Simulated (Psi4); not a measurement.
# CH3Br (bromomethane) at HF/STO-3G

What is the vertical singlet–triplet gap of CH3Br (bromomethane) at HF/STO-3G? 

Program for the calculation: Psi4 1.11.

2 further runs of the same task are left out: 2 set aside as unsound or not needed.

### 1 Starting point

CH3Br: 5 atoms, total charge 0, spin state singlet. SMILES: `CBr`. The shape is that of a PBE0-D4/def2-TZVP optimisation.

Bond lengths: C1–Br2 1.933 Å, C1–H3 1.086 Å, C1–H4 1.086 Å, C1–H5 1.086 Å. Angles: Br2–C1–H3 108.0°, Br2–C1–H4 108.0°, Br2–C1–H5 108.0°, H3–C1–H4 110.9°, H3–C1–H5 110.9°, H4–C1–H5 110.9°.

### 2 Energy and forces at HF/STO-3G

Contents of ch3br.dat:

```
memory 1600 MB

molecule system {
  0 1
  C     -0.20087789     0.23357015     0.16705179
  Br     1.89180482    -2.20039710    -1.57451981
  H      0.97604354     1.84002633     0.66386079
  H     -0.95676834    -0.66915202     1.84815215
  H     -1.71020214     0.79595264    -1.10454492
  units au
  symmetry c1
  no_reorient
  no_com
}

set globals {
  basis STO-3G
  puream true
  e_convergence 1e-09
  d_convergence 1e-08
  scf_type pk
}

gradient("hf")
```

On the command line:

```bash
$ psi4 -i ch3br.dat -o ch3br.out -n 1
```

ch3br.out:

```text
[...]
  Running in c1 symmetry.
[...]
  Nuclear repulsion =   89.459743218934321
[...]
  Multiplicity = 1
[...]
  Nalpha       = 22
  Nbeta        = 22
[...]
    Number of basis functions: 26
[...]
   @RHF iter   1: -2583.74580177648568   -2.33070e+00   1.03572e-02 ADIIS/DIIS
[...]
   @RHF iter   8: -2583.81283054861342    1.36424e-12   1.44500e-09 DIIS
[...]
    Orbital Energies [Eh]
    ---------------------
    Doubly Occupied:
       1A   -484.458172     2A    -63.184850     3A    -57.734971
       4A    -57.732610     5A    -57.732610     6A    -11.087851
       7A     -9.131809     8A     -6.883451     9A     -6.870677
      10A     -6.870677    11A     -2.240350    12A     -2.235651
      13A     -2.235651    14A     -2.222633    15A     -2.222633
      16A     -0.980718    17A     -0.789892    18A     -0.573432
      19A     -0.573391    20A     -0.425238    21A     -0.306871
      22A     -0.306868
[...]
  @RHF Final Energy: -2583.81283054861342
   => Energetics <=
    Nuclear Repulsion Energy =             89.4597432189343209
    One-Electron Energy =               -3792.9431302203042833
    Two-Electron Energy =                1119.6705564527565002
    Total Energy =                      -2583.8128305486134195
[...]
 Multipole Moments:
 ------------------------------------------------------------------------------------
     Multipole            Electronic (a.u.)      Nuclear  (a.u.)        Total (a.u.)
 ------------------------------------------------------------------------------------
 L = 1.  Multiply by 2.5417464519 to convert [e a0] to [Debye]
 Dipole X            :        -63.6954149           63.3169744           -0.3784405
 Dipole Y            :         74.0858140          -73.6456506            0.4401634
 Dipole Z            :         53.0133735          -52.6984146            0.3149589
 Magnitude           :                                                    0.6604242
[...]
  -Total Gradient:
     Atom            X                  Y                   Z
    ------   -----------------  -----------------  -----------------
       1       -0.014786791363     0.017071343667     0.012109988180
       2        0.005943880056    -0.006908547749    -0.004938710784
       3        0.004305123013    -0.002304903682    -0.002238868719
       4        0.002559885123    -0.004565448527    -0.001193226438
       5        0.001977902829    -0.003292443373    -0.003739182149
[...]
```

It took 1.6 s on 1 thread of Intel Xeon 6975P-C (Granite Rapids), shared host; peak memory 0.19 GiB.

### 3 The triplet, same level

Contents of ch3br.json:

```json
{
 "schema_name": "qcschema_input",
 "schema_version": 1,
 "molecule": {
  "schema_name": "qcschema_molecule",
  "schema_version": 2,
  "symbols": ["C", "Br", "H", "H", "H"],
  "geometry": [-0.20087789, 0.23357015, 0.16705179, 1.89180482, -2.2003971, -1.57451981, 0.97604354, 1.84002633, 0.66386079, -0.95676834, -0.66915202, 1.84815215, -1.71020214, 0.79595264, -1.10454492],
  "molecular_charge": 0,
  "molecular_multiplicity": 3,
  "fix_symmetry": "c1"
 },
 "driver": "gradient",
 "model": {
  "method": "scf",
  "basis": "STO-3G"
 },
 "keywords": {
  "reference": "uhf",
  "puream": true,
  "e_convergence": 1e-09,
  "d_convergence": 1e-08,
  "scf_type": "pk",
  "maxiter": 100,
  "scf_properties": ["MULLIKEN_CHARGES", "WIBERG_LOWDIN_INDICES", "QUADRUPOLE"]
 }
}
```

On the command line:

```bash
$ psi4 --qcschema ch3br.json -n 1 --memory 1600MB
```

stdout, cut to the lines that bear on the results:

```text
[...]
  Running in c1 symmetry.
[...]
  Nuclear repulsion =   89.459743218934292
[...]
  Multiplicity = 3
[...]
  Nalpha       = 23
  Nbeta        = 21
[...]
    Number of basis functions: 26
[...]
   @UHF iter   1: -2583.45871327022087   -2.04362e+00   6.73724e-03 DIIS/ADIIS
[...]
   @UHF iter  13: -2583.55345196187409    0.00000e+00   6.42901e-09 DIIS
[...]
   @S^2 Observed:                2.006652664E+00
[...]
  @UHF Final Energy: -2583.55345196187409
   => Energetics <=
    Nuclear Repulsion Energy =             89.4597432189342925
    One-Electron Energy =               -3791.2662280460390321
    Two-Electron Energy =                1118.2530328652305798
    Total Energy =                      -2583.5534519618740887
  UHF NO Occupations:
  HONO-2 :   21  A 1.9986085
  HONO-1 :   22  A 1.0000000
[...]
 Multipole Moments:
 ------------------------------------------------------------------------------------
     Multipole            Electronic (a.u.)      Nuclear  (a.u.)        Total (a.u.)
 ------------------------------------------------------------------------------------
 L = 1.  Multiply by 2.5417464519 to convert [e a0] to [Debye]
 Dipole X            :          5.0015946           -4.6833051            0.3182895
 Dipole Y            :         -5.8082515            5.4472597           -0.3609919
 Dipole Z            :         -4.1450128            3.8978624           -0.2471504
 Magnitude           :                                                    0.5410237
 L = 2.  Multiply by 1.3450342976 to convert [e a0^2] to [Debye ang]
 Quadrupole XX       :        -57.3957071           39.6813180          -17.7143891
 Quadrupole XY       :         40.9755796          -39.5039268            1.4716528
[...]
  Mulliken Charges: (a.u.)
   Center  Symbol    Alpha    Beta     Spin     Total
[...]
  -Total Gradient:
     Atom            X                  Y                   Z
    ------   -----------------  -----------------  -----------------
       1        0.150935961682    -0.171523635361    -0.117813932758
       2       -0.154874358210     0.178633368947     0.126002827460
       3        0.005809778645     0.002367154308    -0.001733236984
       4       -0.000664585329    -0.006237056985     0.002177678908
       5       -0.001206796854    -0.003239830920    -0.008633336628
[...]
```

The result, in JSON:

```text
{
 "driver": "gradient",
 "model": {
  "method": "scf",
  "basis": "STO-3G"
 },
 "success": true,
 "return_result": [0.15093596168232276, -0.17152363536085552, -0.1178139327576978, -0.15487435820996506, 0.1786333689467094, 0.12600282745999022, 0.005809778644975977, 0.0023671543077538604, -0.00173323698434176, -0.0006645853286198489, -0.006237056985094719, 0.0021776789084777537, -0.0012067968538372886, -0.00323983092041491, -0.008633336627699884],
 "properties": {
  "calcinfo_nbasis": 26,
  "calcinfo_nmo": 26,
  "calcinfo_nalpha": 23,
  "calcinfo_nbeta": 21,
  "calcinfo_natom": 5,
  "nuclear_repulsion_energy": 89.45974321893429,
  "return_energy": -2583.553451961874,
  "return_gradient": [0.15093596168232276, -0.17152363536085552, -0.1178139327576978, -0.15487435820996506, 0.1786333689467094, 0.12600282745999022, 0.005809778644975977, 0.0023671543077538604, -0.00173323698434176, -0.0006645853286198489, -0.006237056985094719, 0.0021776789084777537, -0.0012067968538372886, -0.00323983092041491, -0.008633336627699884],
  "scf_one_electron_energy": -3791.266228046039,
  "scf_two_electron_energy": 1118.2530328652306,
  "scf_dipole_moment": [0.3182894900820088, -0.36099185283216695, -0.24715039844508402],
  "scf_total_energy": -2583.553451961874,
  "scf_total_gradient": [0.15093596168232276, -0.17152363536085552, -0.1178139327576978, -0.15487435820996506, 0.1786333689467094, 0.12600282745999022, 0.005809778644975977, 0.0023671543077538604, -0.00173323698434176, -0.0006645853286198489, -0.006237056985094719, 0.0021776789084777537, -0.0012067968538372886, -0.00323983092041491, -0.008633336627699884],
  "scf_iterations": 13
 }
}
```

Run time: 1.6 s. Hardware: 1 thread of Intel Xeon 6975P-C (Granite Rapids), shared host; peak memory 0.2 GiB.

### 4 Outcome

At HF/STO-3G:

| quantity | value |
| --- | --- |
| singlet: total energy | -2583.81283 Eh |
| singlet: dipole moment | 1.68 D |
| singlet: HOMO energy | -8.35 eV |
| singlet: LUMO energy | 9.84 eV |
| singlet: HOMO–LUMO gap | 18.19 eV |
| singlet: largest force on an atom | 1.318 eV/Å |
| triplet: total energy | -2583.55345 Eh |
| triplet: dipole moment | 1.38 D |
| triplet: HOMO energy (highest over α and β) | -1.79 eV |
| triplet: LUMO energy (lowest over α and β) | 2.13 eV |
| triplet: ⟨S²⟩ | 2.007 |
| triplet: largest force on an atom | 13.776 eV/Å |
| vertical energy of the triplet above the singlet | 7.058 eV |

At this shape the triplet lies 7.06 eV (681 kJ/mol) above the singlet. The largest force (singlet) is 1.32 eV/Å: the shape isn't a stationary point for this species at this level. In a minimal basis such a difference can be off by several eV, whatever the method.
